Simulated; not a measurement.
Born–Oppenheimer molecular dynamics of a periodic cell of 28 atoms, Si9O16F3 (surface SiO2(110), adsorbate SiF3, incident energy 0.1 eV, 0° from the normal). It starts from an unrelaxed structure (largest force component 5.43 eV/Å).

Theory: DFT LDA, scalar-relativistic, plane waves, PAW. Settings: accuracy low, PAW set soft_1, cutoff 420 eV, k mesh 2x2x1, fermi-dirac smearing 0.05 eV, spin collinear.

```
ensemble            : NVE (velocity Verlet)
time step           : 1 fs
steps asked         : 70
starting velocities : zero, but for any typed in the input
atoms held          : 1, 2, 4, 6, 13, 14, 16, 18
seed                : 186766
```

First frame:

```xyz
28
Lattice="5.9076 0.0000 0.0000 0.0000 5.3310 0.0000 0.0000 0.0000 17.7620" Properties=species:S:1:pos:R:3
Si 0.000 0.000 1.000
Si 2.954 1.333 1.000
O 0.000 0.000 2.808
O 1.146 1.333 1.000
O 2.954 0.000 2.146
O 4.762 1.333 1.000
Si 2.954 0.000 3.954
Si 0.000 1.333 3.954
O 2.954 0.000 5.762
O 4.099 1.333 3.954
O 0.000 0.000 5.099
O 1.808 1.333 3.954
Si 0.000 2.666 1.000
Si 2.954 3.998 1.000
O 0.000 2.666 2.808
O 1.146 3.998 1.000
O 2.954 2.666 2.146
O 4.762 3.998 1.000
Si 2.954 2.666 3.954
Si 0.000 3.998 3.954
O 2.954 2.666 5.762
O 4.099 3.998 3.954
O 0.000 2.666 5.099
O 1.808 3.998 3.954
Si -0.010 3.969 8.242
F 0.570 5.439 8.479
F -1.573 3.736 8.479
F 0.973 2.732 8.479
```

Task: What does the run give?

Result: All steps were run.

```yaml
steps_done: 70
time_covered: 70 fs
mean_temperature_over_the_second_half: 1030 K
spread_of_the_potential_energy_over_the_second_half: 30.2 meV per atom
mean_potential_energy_of_the_second_half_above_the_start: -91.7 meV per atom
```

The conserved energy stayed within 0.24 meV per atom of its start (net change -0.19 meV per atom), so the integration is sound. A run of 0.07 ps of so small a system gives no equilibrium averages. Limits of this set-up: coarse k mesh, thin slab, slab without dipole correction, PAW files made for another functional, low accuracy level.

Task: What happens to the structure?

Result: Mean squared displacements from the first frame to the last: Si 0.19 Å², O 0.03 Å², F 0.52 Å². This is one draw of velocities; another would differ in detail.

Task: How do temperature and energy run in time?

Result: 
| time (fs) | T (K) | potential energy less start (eV) | conserved less start (meV/atom) |
| --- | --- | --- | --- |
| 0.0 | 39 | 0.000 | 0.00 |
| 2.0 | 81 | -0.110 | -0.01 |
| 4.0 | 189 | -0.390 | -0.05 |
| 6.0 | 338 | -0.776 | -0.10 |
| 8.0 | 495 | -1.184 | -0.14 |
| 10.0 | 629 | -1.531 | -0.18 |
| 12.0 | 718 | -1.761 | -0.19 |
| 14.0 | 752 | -1.848 | -0.18 |
| 16.0 | 735 | -1.805 | -0.16 |
| 18.0 | 688 | -1.682 | -0.12 |
| 20.0 | 638 | -1.553 | -0.07 |
| 22.0 | 614 | -1.490 | -0.05 |
| 24.0 | 631 | -1.533 | -0.06 |
| 26.0 | 685 | -1.673 | -0.09 |
| 28.0 | 755 | -1.857 | -0.13 |
| 30.0 | 816 | -2.014 | -0.16 |
| 32.0 | 845 | -2.092 | -0.24 |
| 34.0 | 836 | -2.067 | -0.23 |
| 36.0 | 793 | -1.957 | -0.21 |
| 38.0 | 732 | -1.797 | -0.19 |
| 40.0 | 669 | -1.635 | -0.16 |
| 42.0 | 624 | -1.517 | -0.14 |
| 44.0 | 611 | -1.484 | -0.12 |
| 46.0 | 642 | -1.562 | -0.12 |
| 48.0 | 715 | -1.753 | -0.14 |
| 50.0 | 824 | -2.034 | -0.16 |
| 52.0 | 951 | -2.365 | -0.19 |
| 54.0 | 1082 | -2.703 | -0.21 |
| 56.0 | 1202 | -3.014 | -0.22 |
| 58.0 | 1303 | -3.274 | -0.23 |
| 60.0 | 1377 | -3.468 | -0.23 |
| 62.0 | 1424 | -3.589 | -0.23 |
| 64.0 | 1445 | -3.642 | -0.22 |
| 66.0 | 1445 | -3.642 | -0.21 |
| 68.0 | 1432 | -3.608 | -0.20 |
| 70.0 | 1414 | -3.562 | -0.19 |

Run time: 38 min on 2 threads of AMD EPYC 7R13 Processor (Zen 3), with other jobs on the host, peak memory 1.6 GiB.
